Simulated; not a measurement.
# CdBr2: a Br atom hops into a vacancy, part 2 of 2

Aim: the barrier for Br6 to jump 3.99 Å into the empty Br site beside it, in a 2×2×1 supercell of CdBr2 with one Br atom removed. The band relaxes its own ends first.

DFT PBEsol, plane waves, PAW, scalar-relativistic, no spin polarisation. The steps go on from the part before.

### Step 3. The output, continued

The COD entry's cell or inner coordinates are ideal or old and differ from later refinements, so a difference from it is no clean test against experiment.

The log, continued:

```text
NEB image 0, for its relaxation
[... 7 lines left out ...]
SCF 3 converged in 3 iterations: F = -106536.861183 eV  dr2 = 3.66e-8
NEB image 0, for its relaxation
[... 14 lines left out ...]
SCF 4 converged in 12 iterations: F = -106536.997392 eV  dr2 = 6.33e-8
NEB image 0, for its relaxation
[... 14 lines left out ...]
SCF 5 converged in 13 iterations: F = -106537.111230 eV  dr2 = 2.01e-8
NEB image 0, for its relaxation
[... 14 lines left out ...]
SCF 6 converged in 13 iterations: F = -106537.135640 eV  dr2 = 3.28e-8
NEB image 0, for its relaxation
[... 12 lines left out ...]
SCF 7 converged in 11 iterations: F = -106537.158841 eV  dr2 = 8.21e-8
NEB image 0, for its relaxation
[... 13 lines left out ...]
SCF 8 converged in 12 iterations: F = -106537.154399 eV  dr2 = 2.74e-8
NEB image 0, for its relaxation
[... 13 lines left out ...]
SCF 9 converged in 12 iterations: F = -106537.164873 eV  dr2 = 3.72e-8
NEB image 0, for its relaxation
[... 12 lines left out ...]
SCF 10 converged in 11 iterations: F = -106537.164839 eV  dr2 = 6.80e-8
NEB image 0, for its relaxation
[... 12 lines left out ...]
SCF 11 converged in 11 iterations: F = -106537.167025 eV  dr2 = 2.35e-8
NEB image 0
[... 4 lines left out ...]
SCF 12 converged in 2 iterations: F = -106537.167025 eV  dr2 = 5.06e-8
NSCF: frozen V_eff on 4 k-points
NEB end point (image 0): relaxed in 98 SCF iterations, 0.305842 eV lower, largest move of an atom 0.292 Å; not tested for a saddle point
NEB image 4, for its relaxation
[... 4 lines left out ...]
SCF 13 converged in 2 iterations: F = -106536.860304 eV  dr2 = 3.24e-8
NEB image 4, for its relaxation
[... 14 lines left out ...]
SCF 14 converged in 12 iterations: F = -106536.994672 eV  dr2 = 5.79e-8
NEB image 4, for its relaxation
[... 14 lines left out ...]
SCF 15 converged in 13 iterations: F = -106537.109434 eV  dr2 = 8.04e-8
NEB image 4, for its relaxation
[... 13 lines left out ...]
SCF 16 converged in 12 iterations: F = -106537.120969 eV  dr2 = 6.73e-8
NEB image 4, for its relaxation
[... 15 lines left out ...]
SCF 17 converged in 14 iterations: F = -106537.116098 eV  dr2 = 2.61e-8
NEB image 4, for its relaxation
[... 14 lines left out ...]
SCF 18 converged in 13 iterations: F = -106537.144903 eV  dr2 = 6.28e-8
NEB image 4, for its relaxation
[... 13 lines left out ...]
SCF 19 converged in 12 iterations: F = -106537.156177 eV  dr2 = 7.16e-8
NEB image 4, for its relaxation
[... 13 lines left out ...]
SCF 20 converged in 12 iterations: F = -106537.165871 eV  dr2 = 6.37e-8
NEB image 4, for its relaxation
[... 11 lines left out ...]
SCF 21 converged in 10 iterations: F = -106537.167165 eV  dr2 = 7.29e-8
NEB image 4, for its relaxation
[... 10 lines left out ...]
SCF 22 converged in 9 iterations: F = -106537.167341 eV  dr2 = 8.71e-8
NEB image 4
[... 4 lines left out ...]
SCF 23 converged in 2 iterations: F = -106537.167341 eV  dr2 = 7.09e-8
NSCF: frozen V_eff on 4 k-points
NEB end point (image 4): relaxed in 109 SCF iterations, 0.307037 eV lower, largest move of an atom 0.318 Å; not tested for a saddle point
NEB image 1
[... 16 lines left out ...]
SCF 24 converged in 15 iterations: F = -106535.761709 eV  dr2 = 9.95e-8
NEB image 2
[... 17 lines left out ...]
SCF 25 converged in 16 iterations: F = -106533.718311 eV  dr2 = 5.12e-8
NEB image 3
[... 15 lines left out ...]
SCF 26 converged in 14 iterations: F = -106536.298050 eV  dr2 = 6.40e-8
NEB iter   1: max|band force component| = 1.158e1 eV/Å  barrier→ = 3.4487 eV  barrier← = 3.4490 eV  Δτ_max = 0.2000 Å  (76 SCF iters)
[... from here on, the SCF cycles and remarks between the steps are left out, and one step in 2 is shown ...]
NEB iter   2: max|band force component| = 3.332e0 eV/Å  barrier→ = 1.1053 eV  barrier← = 1.1056 eV  Δτ_max = 0.1847 Å  (45 SCF iters)
NEB iter   4: max|band force component| = 4.829e-1 eV/Å  barrier→ = 0.6183 eV  barrier← = 0.6186 eV  CI = image 2  Δτ_max = 0.1960 Å  (40 SCF iters)
NEB iter   6: max|band force component| = 9.888e-2 eV/Å  barrier→ = 0.5689 eV  barrier← = 0.5692 eV  CI = image 2  Δτ_max = 0.0358 Å  (41 SCF iters)
NEB iter   8: max|band force component| = 1.006e-1 eV/Å  barrier→ = 0.5550 eV  barrier← = 0.5553 eV  CI = image 2  Δτ_max = 0.0358 Å  (33 SCF iters)
NEB iter  10: max|band force component| = 3.962e-2 eV/Å  barrier→ = 0.5504 eV  barrier← = 0.5507 eV  CI = image 2  Δτ_max = 0.0277 Å  (26 SCF iters)
NEB iter  11: max|band force component| = 3.798e-2 eV/Å  barrier→ = 0.5489 eV  barrier← = 0.5492 eV  CI = image 2  Δτ_max = 0.0000 Å  (12 SCF iters)
SCF converged after 12 iterations
Stability not checked: this state was not tested for a lower state beside it, because cold or Methfessel-Paxton smearing, or corrected tetrahedra, fill the levels in a way that the test cannot read (fill_not_monotonic; see scf.lower_state_search)
Free energy (F): -106536.618155 eV
Harris-Foulkes:  -106536.618155 eV  (|F-HF|=2.91e-8)
Internal energy: -106536.580465 eV  (E = F + TS)
E sigma→0 (E₀):  -106536.605592 eV
Entropy (-TS):   -0.037691 eV (-1.639 meV/atom)
Fermi energy:    6.125583 eV
Step filling:    the computed levels leave a gap of 0.0067 eV = 0.0 smearing widths at the electron count; against every level under it full and every level over it empty, smearing changes F+E_penalty+E_count by -35.231 meV and its σ→0 estimate by -22.667 meV
--- Per-component energies (eV) ---
  E_band       = -4746.488250
  E_kinetic    = 6030.748308
  E_local      = -42774.475378  (includes V_loc(G=0)·N_el)
  E_nonlocal   = 1362.737573
  E_hartree    = 19227.647353
  E_xc         = -5313.566244
  E_vxc        = -3308.922156  (∫ρ·V_xc dr)
  E_paw        = -65166.554251  (= ΣΔE_a)
  E_vpaw       = -4511.867806  (= ΣTr[D̂ρ^β])
  E_aug_tail   = 0.000098  (compensation charges beyond the density's cutoff)
  E_ewald      = -19907.237656
  E_core_change = 4.119733  (= ΣΔE_core)
  E_smearing   = -0.037691  (= −TS)
  E_closure    = 0.000000  (closes the sum)
  Σ components = -106536.618155   (vs F -106536.618155, Δ=0.00e0)
--- Forces (eV/Å), atoms counted from 1 ---
  atom   1  Br    -0.00748373     0.00588668     0.01058708
  atom   2  Br    -0.00026276     0.00032429    -0.00071359
  atom   3  Cd    -0.00144074     0.00031180    -0.00329626
  atom   4  Cd     0.01094516    -0.00701114    -0.00885784
  atom   5  Br    -0.00003983     0.00158695     0.00048236
  atom   6  Br    -0.00322863    -0.00101957    -0.00833765
  atom   7  Br    -0.00003217    -0.00387476     0.00841953
  atom   8  Br    -0.00255015     0.00089710     0.00985540
  atom   9  Cd    -0.00024378    -0.00095953    -0.00036996
  atom  10  Cd     0.00601637    -0.00518026    -0.01822553
  atom  11  Br     0.00080778    -0.00128257    -0.00031750
  atom  12  Br    -0.00171778     0.00926540    -0.00658802
  atom  13  Br    -0.00253832     0.00230270     0.00424784
  atom  14  Br    -0.00059247    -0.00006103     0.00008882
  atom  15  Cd    -0.00068150     0.00030915    -0.00031173
  atom  16  Cd     0.00475968    -0.00147212    -0.00747541
  atom  17  Br    -0.00029590    -0.00106476    -0.00085078
  atom  18  Br     0.00233446     0.00661374    -0.00250782
  atom  19  Br     0.00044768    -0.00053148    -0.00179960
  atom  20  Cd     0.00076814     0.00018902    -0.00128980
  atom  21  Cd     0.00175452    -0.00746214     0.01311515
  atom  22  Br    -0.00070953     0.00114657     0.00082982
  atom  23  Br    -0.00605371     0.00111726     0.01344662
  max |Σ_I F_I| component: 1.31e-4 eV/Å
--- Band table (eV) ---
[... 4 lines left out ...]
this run last wrote the band of iteration 11 to <dir>; this run last wrote the band within `neb.f_tol` of iteration 10 to <dir>
--- NEB band (5 images, 11 band iterations, 418 SCF iterations, 207 more in tests of the images' electronic states and relaxations of end points) ---
  forward barrier  = 0.548869 eV
  backward barrier = 0.549186 eV
  lagrangian_above_aufbau_ev (what the smearing adds, to first order; not taken off the barriers): saddle image -0.035231 eV, end points -0.003960 and -0.003301 eV
  climbing image's point = of an order that was not read
  energies are F+E_penalty+E_count in eV, relative to image 0
  image     s (Å)  Δ vs image 0  max|band force component| (eV/Å)
      0    0.0000      0.000000                                 —
      1    1.0444      0.230000                          2.689e-2
  *   2    2.0916      0.548869                          1.822e-2
      3    3.4575      0.111774                          3.798e-2
      4    4.8126     -0.000317                                 —
  climbing-image geometry (image 2):
  cell:  # Å, volume = 717.8904 Å³
    - [4.036056, 6.990654, 0.0]
    - [-4.036056, 6.990654, 0.0]
    - [0.0, 0.0, 12.721935]
  atoms:
    - { symbol: Br, position: [0.15547239368728644, 0.18899246700515726, 0.006534190194195025] }
    - { symbol: Br, position: [0.3383634636493878, 0.3214725421310644, 0.4933439804461801] }
    - { symbol: Cd, position: [0.17310359851139298, 0.15455955119839374, 0.37367625086833267] }
    - { symbol: Cd, position: [0.3147875386191611, 0.34023259555398433, 0.8781431470609017] }
    - { symbol: Br, position: [0.005038534928847234, -0.009504441856348314, 0.2536190031132919] }
    - { symbol: Br, position: [0.22504129057790895, 0.04711130726680751, 0.7413635233185758] }
    - { symbol: Br, position: [0.1563080188379274, 0.6795683740185059, -0.002452759450758811] }
    - { symbol: Br, position: [0.34208292239891014, 0.8168693541203687, 0.48964661993231734] }
    - { symbol: Cd, position: [0.17275786582728367, 0.6549994667670139, 0.3723176555272678] }
    - { symbol: Cd, position: [0.3455757552190634, 0.8080891790776557, 0.8901847570460963] }
    - { symbol: Br, position: [0.004893812136112979, 0.4909393849316862, 0.2542431978799571] }
    - { symbol: Br, position: [-0.019370957841844116, 0.5332856221254738, 0.7570013910192609] }
    - { symbol: Br, position: [0.6556222959023685, 0.1886086053096333, -0.002714540318867826] }
    - { symbol: Br, position: [0.8408496078239931, 0.3214389472112387, 0.49327869089396975] }
    - { symbol: Cd, position: [0.6722727234543142, 0.15626125122393003, 0.3738684597195707] }
    - { symbol: Cd, position: [0.843411316865273, 0.3397606679924153, 0.879085720549405] }
    - { symbol: Br, position: [0.5052448925751487, -0.009362591557883437, 0.2536818660127464] }
    - { symbol: Br, position: [0.6612227782197797, 0.6780421321431702, -0.0003724352609197232] }
    - { symbol: Br, position: [0.8385276828547653, 0.8238656148323517, 0.49293913457818944] }
    - { symbol: Cd, position: [0.6730731080106129, 0.6549946658083075, 0.372299578430376] }
    - { symbol: Cd, position: [0.8152492720430394, 0.8622295122677158, 0.8756848771782036] }
    - { symbol: Br, position: [0.5070825731271527, 0.4863813966093976, 0.2525402724740824] }
    - { symbol: Br, position: [0.5166323075721156, 0.4649653208199615, 0.7587937587876281] }
```

Wall time 18 min (4 threads of Arm Neoverse N1, shared host); peak memory 3.2 GiB.

### Step 4. Images and barrier

The 3 inner images lie between the fixed ends 0 and 4. Energy is taken from image 0, and the path length is the program's own coordinate along the band.

```
image  path (Å)  energy (eV)   Br6 x y z (Å)  band force (eV/Å)
    0     0.000       0.0000  0.10 0.17 9.57                  -
    1     1.044       0.2300  0.33 1.01 9.47              0.027
   2*     2.092       0.5489  0.72 1.90 9.43              0.018
    3     3.457       0.1118  1.48 2.90 9.52              0.038
    4     4.813      -0.0003  2.11 3.68 9.57                  -
```

The star marks the climbing image.

image, energy (eV) and a bar:
```
        0      0.000 
        1      0.230 #############
        2      0.549 ##############################
        3      0.112 ######
        4      0.000
```

The top of the band by iteration:

```
iteration  highest image above image 0 (eV)  largest band force (eV/Å)
        1                            3.4487                     11.578
        2                            1.1053                      3.332
        3                            0.7683                      1.500
        4                            0.6183                      0.483
        5                            0.6055                      0.270
        6                            0.5689                      0.099
        7                            0.5602                      0.088
        8                            0.5550                      0.101
        9                            0.5515                      0.062
       10                            0.5504                      0.040
       11                            0.5489                      0.038
```

Positions of all images (Å):

```xyz
23
Lattice="4.036 6.991 0.000 -4.036 6.991 0.000 0.000 0.000 12.722" Properties=species:S:1:pos:R:3 pbc="T T T" image=0 dE=0.0000
Br    0.100    2.384   -0.105
Br    0.013    4.657    6.309
Cd    0.007    2.332    4.788
Cd   -0.156    4.777   11.313
Br    0.003    0.003    3.271
Br    0.097    0.174    9.572
Br   -2.194    5.720    0.066
Br   -2.012    8.164    6.309
Cd   -2.013    5.826    4.790
Cd   -1.992    7.958   11.313
Br   -2.012    3.492    3.271
Br   -1.814    3.487    9.571
Br    1.958    5.876   -0.137
Br    2.021    8.155    6.309
Cd    2.020    5.826    4.784
Cd    2.058    8.175   11.061
Br    2.028    3.497    3.264
Br    0.017    9.238   -0.136
Br    0.002   11.649    6.317
Cd    0.004    9.318    4.785
Cd   -0.115   11.580   10.891
Br   -0.001    6.988    3.263
Br   -0.031    6.970    9.605
23
Lattice="4.036 6.991 0.000 -4.036 6.991 0.000 0.000 0.000 12.722" Properties=species:S:1:pos:R:3 pbc="T T T" image=1 dE=0.2300
Br   -0.032    2.476    0.025
Br    0.052    4.583    6.281
Cd    0.055    2.265    4.758
Cd   -0.172    4.756   11.313
Br    0.043   -0.055    3.239
Br    0.328    1.012    9.467
Br   -2.193    5.843    0.047
Br   -1.942    8.087    6.254
Cd   -1.965    5.759    4.749
Cd   -1.939    8.082   11.348
Br   -1.975    3.436    3.236
Br   -2.067    3.644    9.626
Br    1.930    5.968   -0.058
Br    2.070    8.094    6.277
Cd    2.064    5.761    4.760
Cd    2.102    8.245   11.080
Br    2.065    3.438    3.232
Br   -0.026    9.323   -0.087
Br    0.044   11.590    6.277
Cd    0.054    9.256    4.741
Cd   -0.184   11.707   11.037
Br    0.056    6.918    3.224
Br    0.119    6.922    9.653
23
Lattice="4.036 6.991 0.000 -4.036 6.991 0.000 0.000 0.000 12.722" Properties=species:S:1:pos:R:3 pbc="T T T" image=2 dE=0.5489
Br   -0.135    2.408    0.083
Br    0.068    4.613    6.276
Cd    0.075    2.291    4.754
Cd   -0.103    4.579   11.172
Br    0.059   -0.031    3.227
Br    0.718    1.903    9.432
Br   -2.112    5.843   -0.031
Br   -1.916    8.102    6.229
Cd   -1.946    5.787    4.737
Cd   -1.867    8.065   11.325
Br   -1.962    3.466    3.234
Br   -2.231    3.593    9.631
Br    1.885    5.902   -0.035
Br    2.096    8.125    6.275
Cd    2.083    5.792    4.756
Cd    2.033    8.271   11.184
Br    2.077    3.467    3.227
Br   -0.068    9.362   -0.005
Br    0.059   11.621    6.271
Cd    0.073    9.284    4.736
Cd   -0.190   11.727   11.140
Br    0.084    6.945    3.213
Br    0.209    6.862    9.653
23
Lattice="4.036 6.991 0.000 -4.036 6.991 0.000 0.000 0.000 12.722" Properties=species:S:1:pos:R:3 pbc="T T T" image=3 dE=0.1118
Br   -0.136    2.233    0.001
Br    0.079    4.654    6.282
Cd    0.084    2.321    4.762
Cd   -0.082    4.545   11.100
Br    0.076   -0.008    3.237
Br    1.484    2.895    9.523
Br   -2.097    5.804   -0.137
Br   -1.926    8.135    6.265
Cd   -1.934    5.819    4.748
Cd   -1.932    8.126   11.361
Br   -1.942    3.493    3.240
Br   -2.122    3.362    9.613
Br    1.844    5.800   -0.082
Br    2.110    8.152    6.284
Cd    2.098    5.824    4.765
Cd    1.805    8.215   11.336
Br    2.088    3.493    3.245
Br   -0.107    9.432    0.086
Br    0.077   11.648    6.285
Cd    0.084    9.314    4.754
Cd   -0.201   11.670   10.941
Br    0.089    6.985    3.230
Br    0.050    6.926    9.654
23
Lattice="4.036 6.991 0.000 -4.036 6.991 0.000 0.000 0.000 12.722" Properties=species:S:1:pos:R:3 pbc="T T T" image=4 dE=-0.0003
Br   -0.061    2.366   -0.144
Br    0.005    4.656    6.309
Cd    0.006    2.329    4.785
Cd    0.030    4.673   11.065
Br    0.012    0.001    3.266
Br    2.114    3.682    9.567
Br   -2.012    5.749   -0.145
Br   -2.014    8.152    6.320
Cd   -2.010    5.822    4.785
Cd   -2.124    8.092   10.872
Br   -2.014    3.490    3.266
Br   -2.059    3.470    9.612
Br    2.103    5.874   -0.096
Br    2.035    8.150    6.310
Cd    2.028    5.825    4.789
Cd    1.852    8.268   11.323
Br    2.024    3.497    3.272
Br   -0.183    9.215    0.074
Br    0.010   11.659    6.310
Cd    0.009    9.319    4.794
Cd    0.016   11.453   11.321
Br    0.009    6.986    3.271
Br    0.214    6.974    9.569
```

### Step 5. Outcome

This closing draws on all 2 parts.

| quantity | value |
| --- | --- |
| relaxation of the ends | 0.306 eV lower, moves up to 0.29 Å; 0.307 eV lower, moves up to 0.32 Å |
| barrier forwards | 0.55 eV |
| barrier backwards | 0.55 eV |
| second end relative to first | 0.000 eV |
| highest image | 2 of 0 to 4, climbing |
| band iterations | 11 |

In words: The barrier from the first end is 0.55 eV, 21 times kT at 300 K; with a typical attempt rate of 10^13 per second that is roughly 10^4 events a second. The ends differ by 1 meV at most. The input switches the test of curvatures off, so the top was not shown to be a first-order saddle. In 23 atoms the vacancy feels its images, and neither cell size nor mesh was tested. The k-mesh is coarse.
